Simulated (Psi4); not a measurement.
# BBr3 (boron tribromide): a chain of runs, part 2 of 3

Psi4 1.11. The steps go on from the part before.

## Step 4: The doublet cation: a structure relaxation at UCAM-B3LYP/def2-SVPD (density fitting) (run 3)

input.dat reads:

```
memory 1600 mb

molecule m {
  1 2
  Br
  B 1 R2
  Br 2 R3 1 A3
  Br 2 R4 1 A4 3 D4

  R2 = 1.901521
  R3 = 1.901664
  A3 = 119.99971
  R4 = 1.901644
  A4 = 119.98692
  D4 = 179.99507
  symmetry c1
}

set basis def2-SVPD
set reference uks
set geom_maxiter 50

result, w = optimize('cam-b3lyp', return_wfn=True)
```

On the command line:

```
$ psi4 input.dat output.dat -n 1
```

output.dat:

```text
Psi4 1.11 release

gradient() will perform analytic gradient computation.

   => Loading Basis Set <=

    Name: DEF2-SVPD
    Role: ORBITAL
    Keyword: BASIS

         ---------------------------------------------------------
                                   SCF
                              UKS Reference
                        1 Threads,   1525 MiB Core
         ---------------------------------------------------------

  ==> Geometry <==

    Molecular point group: c1
    Full point group: C1

    Geometry (in Angstrom), charge = 1, multiplicity = 2:

       Center              X                  Y                   Z               Mass
    ------------   -----------------  -----------------  -----------------  -----------------
         BR          -0.000045141972    -0.000062073584    -1.901440948044    78.918337600000
         B           -0.000045141972    -0.000062073584     0.000080051956    11.009305360000
         BR          -0.000045141972    -1.646956219619     0.950903716288    78.918337600000
         BR           0.000096581362     1.647026952623     0.950526064309    78.918337600000

  Running in c1 symmetry.

  Rotational constants: A =      0.03939  B =      0.03937  C =      0.01969 [cm^-1]
  Rotational constants: A =   1180.84103  B =   1180.37255  C =    590.30337 [MHz]
  Nuclear repulsion =  736.537205137653814

  Charge       = 1
  Multiplicity = 2
  Electrons    = 109
  Nalpha       = 55
  Nbeta        = 54

  ==> Algorithm <==

  SCF Algorithm Type is DF.
  DIIS enabled.
  MOM disabled.
  Fractional occupation disabled.
  Guess Type is SAD.
  Energy threshold   = 1.00e-08
  Density threshold  = 1.00e-08
  Integral threshold = 1.00e-12

  ==> Primary Basis <==

  Basis Set: DEF2-SVPD
    Blend: DEF2-SVPD
    Number of shells: 53
    Number of basis functions: 143
    Number of Cartesian functions: 157
    Spherical Harmonics?: true
    Max angular momentum: 2

  ==> DFT Potential <==

   => LibXC <=

    Version 7.1.2

   => Composite Functional: CAM-B3LYP <=

    CAM-B3LYP Hyb-GGA Exchange-Correlation Functional

    Deriv               =              1
    GGA                 =           TRUE
    Meta                =          FALSE

    Exchange Hybrid     =           TRUE
    MP2 Hybrid          =          FALSE

   => Exchange Functionals <=

    0.3500         Becke 88 [omega = 0.3300]
    0.4600   Short-range recipe for B88 functional - erf [omega = 0.3300]

   => Exact (HF) Exchange <=

    0.4600            HF,LR [omega = 0.3300]
    0.1900               HF

   => Correlation Functionals <=

    0.1900   Vosko, Wilk & Nusair (VWN5)
    0.8100   Lee, Yang & Parr

   => LibXC Density Thresholds  <==

    XC_HYB_GGA_XC_CAM_B3LYP:  1.00E-14

   => Molecular Quadrature <=

    Radial Scheme          =       TREUTLER
    Pruning Scheme         =           NONE
    Nuclear Scheme         =       TREUTLER

    Blocking Scheme        =         OCTREE
    BS radius alpha        =              1
    Pruning alpha          =              1
    Radial Points          =             75
    Spherical Points       =            302
    Total Points           =          86866
    Total Blocks           =            757
    Max Points             =            255
    Max Functions          =            123
    Weights Tolerance      =       1.00E-15

   => Loading Basis Set <=

    Name: (DEF2-SVPD AUX)
    Role: JKFIT
    Keyword: DF_BASIS_SCF

  ==> Integral Setup <==

  DFHelper Memory: AOs need 0.375 GiB; user supplied 0.870 GiB.
  SCF_SUBTYPE=INCORE selected. In-core MEM_DF algorithm will be used.
  Using in-core AOs.

  ==> MemDFJK: Density-Fitted J/K Matrices <==

    J tasked:                   Yes
    K tasked:                   Yes
    wK tasked:                  Yes
    Omega:                3.300E-01
    Memory [MiB]:               890
    Algorithm:                 Core
    Schwarz Cutoff:           1E-12
    Mask sparsity (%):       8.7437
    Fitting Condition:        1E-10

   => Auxiliary Basis Set <=

  Basis Set: (DEF2-SVPD AUX)
    Blend: DEF2-UNIVERSAL-JKFIT
    Number of shells: 205
    Number of basis functions: 873
    Number of Cartesian functions: 1202
    Spherical Harmonics?: true
    Max angular momentum: 5

  Cached 100.0% of DFT collocation blocks in 0.248 [GiB].

  Minimum eigenvalue in the overlap matrix is 5.1895352297E-04.
  Reciprocal condition number of the overlap matrix is 7.2698928255E-05.
    Using symmetric orthogonalization.

  ==> Pre-Iterations <==

  SCF Guess: Superposition of Atomic Densities via on-the-fly atomic UHF (no occupation information).

   -------------------------
    Irrep   Nso     Nmo
   -------------------------
     A        143     143
   -------------------------
    Total     143     143
   -------------------------

  ==> Iterations <==

                           Total Energy        Delta E     RMS |[F,P]|

   @DF-UKS iter SAD: -7742.50604212572671   -7.74251e+03   0.00000e+00
[... 4 lines left out ...]
   @DF-UKS iter   5: -7746.44037590795142   -5.19526e-04   1.84162e-05 DIIS
[... 4 lines left out ...]
   @DF-UKS iter  10: -7746.44038491778610   -1.73259e-09   6.55128e-08 DIIS
[... 12 lines left out ...]
   @S^2 Observed:                7.555573557E-01
[... 51 lines left out ...]
    Nuclear Repulsion Energy =            736.5372051376538138
[... 4 lines left out ...]
    VV10 Nonlocal Energy =                  0.0000000000000000
[... 100 lines left out ...]
    Weights Tolerance      =       1.00E-15
[... 139 lines left out ...]
    Weights Tolerance      =       1.00E-15
[... 56 lines left out ...]
   @DF-UKS iter   3: -7746.44112761629185   -5.16461e-04   1.93624e-05 DIIS
[... 4 lines left out ...]
   @DF-UKS iter   8: -7746.44113079006001   -1.28239e-10   3.63829e-08 DIIS
[... 12 lines left out ...]
   @Spin Contamination Metric:   5.425518004E-03
[... 5 lines left out ...]
    Final Occupation by Irrep:
[... 13 lines left out ...]
    DFT Exchange-Correlation Energy =    -217.3871695055030671
[... 27 lines left out ...]
 Dipole Y            :          0.0005669           -0.0000240            0.0005429
[... 95 lines left out ...]
	   Step    Total Energy     Delta E     Max Force     RMS Force      Max Disp      RMS Disp
[... 110 lines left out ...]
   @DF-UKS iter   1: -7746.44115691655770   -1.21416e-02   3.56959e-05 DIIS
[... 4 lines left out ...]
   @DF-UKS iter   6: -7746.44117533820190   -2.84290e-08   2.84464e-07 DIIS
[... 4 lines left out ...]
   @DF-UKS iter  11: -7746.44117539240870   -2.09184e-11   6.08511e-09 DIIS
[... 12 lines left out ...]
   @S   Expected:                5.000000000E-01
[... 14 lines left out ...]
    One-Electron Energy =              -12241.3892173244112200
[... 4 lines left out ...]
    Total Energy =                      -7746.4411753924086952
[... 113 lines left out ...]
	                                 ==> Convergence Check <==
[... 114 lines left out ...]
                           Total Energy        Delta E     RMS |[F,P]|
[... 5 lines left out ...]
   @DF-UKS iter   4: -7746.44050258733478   -3.53907e-05   1.47340e-05 DIIS
[... 4 lines left out ...]
   @DF-UKS iter   9: -7746.44053658784196   -2.18216e-06   5.98752e-07 DIIS
[... 4 lines left out ...]
   @DF-UKS iter  14: -7746.44053665793217   -8.51287e-10   3.87603e-08 DIIS
[... 12 lines left out ...]
   @S^2 Expected:                7.500000000E-01
[... 11 lines left out ...]
  @DF-UKS Final Energy: -7746.44053665803767
[... 7 lines left out ...]
    Empirical Dispersion Energy =           0.0000000000000000
[... 27 lines left out ...]
 Dipole Z            :         -0.0000887            0.0008315            0.0007428
[... 96 lines left out ...]
	  Convergence Criteria     1.00e-06 *    3.00e-04 *             o    1.20e-03 *             o
[... 97 lines left out ...]
   @DF-UKS iter   2: -7746.44094446415784   -2.83585e-04   1.19507e-04 DIIS/ADIIS
[... 4 lines left out ...]
   @DF-UKS iter   7: -7746.44117013315463   -4.88691e-06   3.83401e-06 DIIS
[... 4 lines left out ...]
   @DF-UKS iter  12: -7746.44117884845218   -1.17325e-10   2.05354e-08 DIIS
[... 12 lines left out ...]
   @Spin Contamination Metric:   5.451952182E-03
[... 5 lines left out ...]
    Final Occupation by Irrep:
[... 13 lines left out ...]
    DFT Exchange-Correlation Energy =    -217.3821500063689314
[... 27 lines left out ...]
 Dipole Y            :          0.0013793           -0.0000569            0.0013224
[... 95 lines left out ...]
	   Step    Total Energy     Delta E     Max Force     RMS Force      Max Disp      RMS Disp
[... 98 lines left out ...]
   @DF-UKS iter   1: -7746.44117661832752    8.58145e-04   5.51255e-06 DIIS
[... 4 lines left out ...]
   @DF-UKS iter   6: -7746.44117759030269   -1.36943e-08   2.09140e-07 DIIS
[... 4 lines left out ...]
  Energy and wave function converged.
[... 12 lines left out ...]
   @S   Observed:                5.000000000E-01
[... 32 lines left out ...]
      55A     -0.426091    56A     -0.238851    57A     -0.147387
      58A     -0.122426    59A     -0.100549    60A     -0.100481
      61A     -0.075180    62A     -0.075174    63A     -0.067354
[... 26 lines of this table left out ...]
     142A      3.577817   143A      3.658477

    Final Occupation by Irrep:
              A
    DOCC [    54 ]
    SOCC [     1 ]
    NA   [    55 ]
    NB   [    54 ]

  @DF-UKS Final Energy: -7746.44117761835059

   => Energetics <=

    Nuclear Repulsion Energy =            746.1601012945844786
    One-Electron Energy =              -12241.6767110011187469
    Two-Electron Energy =                3966.4579387505314116
    DFT Exchange-Correlation Energy =    -217.3825066623479643
    Empirical Dispersion Energy =           0.0000000000000000
    VV10 Nonlocal Energy =                  0.0000000000000000
    Total Energy =                      -7746.4411776183505935

  UHF NO Occupations:
  HONO-2 :   53  A 1.9988796
  HONO-1 :   54  A 1.9988748
  HONO-0 :   55  A 1.0000000
  LUNO+0 :   56  A 0.0011252
  LUNO+1 :   57  A 0.0011204
  LUNO+2 :   58  A 0.0001261
  LUNO+3 :   59  A 0.0001254

Computation Completed

Properties will be evaluated at   0.000000,   0.000000,   0.000000 [a0]

Properties computed using the SCF density matrix

 Multipole Moments:

 ------------------------------------------------------------------------------------
     Multipole            Electronic (a.u.)      Nuclear  (a.u.)        Total (a.u.)
 ------------------------------------------------------------------------------------

 L = 1.  Multiply by 2.5417464519 to convert [e a0] to [Debye]
 Dipole X            :          0.0000011            0.0000028            0.0000039
 Dipole Y            :          0.0018486           -0.0000839            0.0017647
 Dipole Z            :         -0.0003881            0.0000154           -0.0003727
 Magnitude           :                                                    0.0018037

 ------------------------------------------------------------------------------------

	total time  =         13 seconds =       0.22 minutes

         ------------------------------------------------------------
                                   SCF GRAD
         ------------------------------------------------------------

  ==> Geometry <==

    Molecular point group: c1
    Full point group: C1

    Geometry (in Angstrom), charge = 1, multiplicity = 2:

       Center              X                  Y                   Z               Mass
    ------------   -----------------  -----------------  -----------------  -----------------
         BR           0.000012663355    -0.000378262694    -1.877004211570    78.918337600000
         B            0.000012663355    -0.000378262694     0.000069488745    11.009305360000
         BR           0.000012663355    -1.625461019355     0.939498223253    78.918337600000
         BR          -0.000027093279     1.625892050641     0.937496294463    78.918337600000

  Nuclear repulsion =  746.160101294584479

   => Molecular Quadrature <=

    Radial Scheme          =       TREUTLER
    Pruning Scheme         =           NONE
    Nuclear Scheme         =       TREUTLER

    Blocking Scheme        =         OCTREE
    BS radius alpha        =              1
    Pruning alpha          =              1
    Radial Points          =             75
    Spherical Points       =            302
    Total Points           =          86769
    Total Blocks           =            766
    Max Points             =            256
    Max Functions          =            123
    Weights Tolerance      =       1.00E-15

  -Total Gradient:
     Atom            X                  Y                   Z
    ------   -----------------  -----------------  -----------------
       1       -0.000000403226    -0.000075571673     0.000051529876
       2        0.000001197398     0.000045464044     0.000002481240
       3       -0.000000417530    -0.000047128608     0.000021278159
       4       -0.000000382502    -0.000028541773     0.000017647698

	total time  =          6 seconds =       0.10 minutes

    			-----------------------------------------

    			 OPTKING 3.0: for geometry optimizations

    			        with contributions from

    			-----------------------------------------

	                            ===> Fragment 1 <==

	 Z (Atomic Numbers)          Masses                          Geom
	      35.000000            78.918338          0.00002393 -0.00071481 -3.54702390
	       5.000000            11.009305          0.00002393 -0.00071481  0.00013131
	      35.000000            78.918338          0.00002393 -3.07167615  1.77539434
	      35.000000            78.918338         -0.00005120  3.07249069  1.77161124

	 - Coordinate -           - BOHR/RAD -       - ANG/DEG -
	 R(1,2)           =         3.547155           1.877074
	 R(2,3)           =         3.547163           1.877078
	 R(2,4)           =         3.547215           1.877105
[... 5 lines of this table left out ...]
	 O(4,2,1,3)       =         0.000021           0.001214

	        --- Internal Coordinate Step in ANG or DEG, aJ/ANG or AJ/DEG ---
	-------------------------------------------------------------------------------
	           Coordinate      Previous         Force          Change          New
	           ----------      --------        ------          ------        ------
	               R(1,2)       1.87707        0.00023        0.00008       1.87715
	               R(2,3)       1.87708       -0.00014       -0.00005       1.87703
	               R(2,4)       1.87711        0.00004        0.00001       1.87712
[... 5 lines of this table left out ...]
	           O(4,2,1,3)       0.00121       -0.00000        0.00157       0.00278
	-------------------------------------------------------------------------------

	                                 ==> Convergence Check <==

	Measures of convergence in internal coordinates in au.

	Criteria marked as inactive (o), active & met (*), and active & unmet ( ).

	----------------------------------------------------------------------------------------------
	   Step    Total Energy     Delta E     Max Force     RMS Force      Max Disp      RMS Disp
	----------------------------------------------------------------------------------------------
	  Convergence Criteria     1.00e-06 *    3.00e-04 *             o    1.20e-03 *             o
	----------------------------------------------------------------------------------------------
	     6   -7746.44117762    1.23e-06      7.23e-05 *    3.26e-05 o    3.02e-04 *    1.42e-04 o  ~
	----------------------------------------------------------------------------------------------

Next Geometry in Ang
	Fragment 1 (Ang)

	   Br   0.0000083767  -0.0001842171  -1.8770884236
	    B   0.0000255207  -0.0005159497   0.0000629428
	   Br   0.0000083755  -1.6254406210   0.9396718821
	   Br  -0.0000313761   1.6258152937   0.9374133936

    Final optimized geometry and variables:
    Molecular point group: c1
    Full point group: C1

    Geometry (in Angstrom), charge = 1, multiplicity = 2:

    BR
    B             1          R2
    BR            2          R3      1          A3
    BR            2          R4      1          A4      3          D4

    A3        =  120.0313716023
    A4        =  119.9603277493
    D4        = -179.9985993181
    R2        =    1.8770737003
    R3        =    1.8770775991
    R4        =    1.8771052580

    Psi4 run time: 0:02:15.98

[set-up sections that repeat, and orbital energies of the middle runs, are left out above]
```

On the terminal:

```text
Optimizer: Optimization complete!
```

Run time: 2.3 min. Hardware: 1 thread of Intel Xeon Platinum 8375C at 2.90GHz (Ice Lake), shared host; peak memory 1 GiB.

Step by step:

```csv
step,energy from the first frame kept (eV),largest force (eV/Å)
0,0.0000,0.5808
1,-0.0203,0.1474
2,-0.0215,0.0219
3,-0.0041,0.4024
4,-0.0216,0.0183
5,-0.0216,0.0047
```

After the run. Bond lengths: Br1–B2 1.877 Å, B2–Br3 1.877 Å, B2–Br4 1.877 Å. Angles: Br1–B2–Br3 120.0°, Br1–B2–Br4 120.0°, Br3–B2–Br4 120.0°.

## Step 5: The doublet anion: the energy at UCAM-B3LYP/def2-SVPD (density fitting) (run 4)

input.inp reads:

```
memory 1600 MB

molecule m {
  -1 2
  Br    -1.545382    -0.943500     0.580593
  B      0.000092     0.000035     0.000046
  Br     1.708824    -0.450202     0.702789
  Br    -0.163463     1.393697    -1.283389
  symmetry c1
}

set {
  reference uks
}

energy('cam-b3lyp/def2-SVPD')
```

On the command line:

```
$ psi4 input.inp input.out -n 1
```

input.out, cut to the lines that bear on the results:

```text
[...]
  Running in c1 symmetry.
[...]
  Nuclear repulsion =  736.537186445266684
[...]
  Multiplicity = 2
[...]
  Nalpha       = 56
  Nbeta        = 55
[...]
    Number of basis functions: 143
[...]
   @DF-UKS iter   1: -7746.00238769626867   -3.49634e+00   1.60714e-02 DIIS/ADIIS
[...]
   @DF-UKS iter   8: -7746.85195246728745   -1.84291e-07   3.48681e-07 DIIS
[...]
   @S^2 Observed:                7.557120149E-01
[...]
  @DF-UKS Final Energy: -7746.85195246728745
   => Energetics <=
    Nuclear Repulsion Energy =            736.5371864452666841
    One-Electron Energy =              -12270.1771470895564562
    Two-Electron Energy =                4004.5276107291856533
    DFT Exchange-Correlation Energy =    -217.7396025521827312
    Empirical Dispersion Energy =           0.0000000000000000
    VV10 Nonlocal Energy =                  0.0000000000000000
    Total Energy =                      -7746.8519524672874468
[...]
```

Wall time 13 s (1 thread of Intel Xeon Platinum 8375C at 2.90GHz (Ice Lake), shared host); peak memory 0.93 GiB.

[end of part 2 of 3]
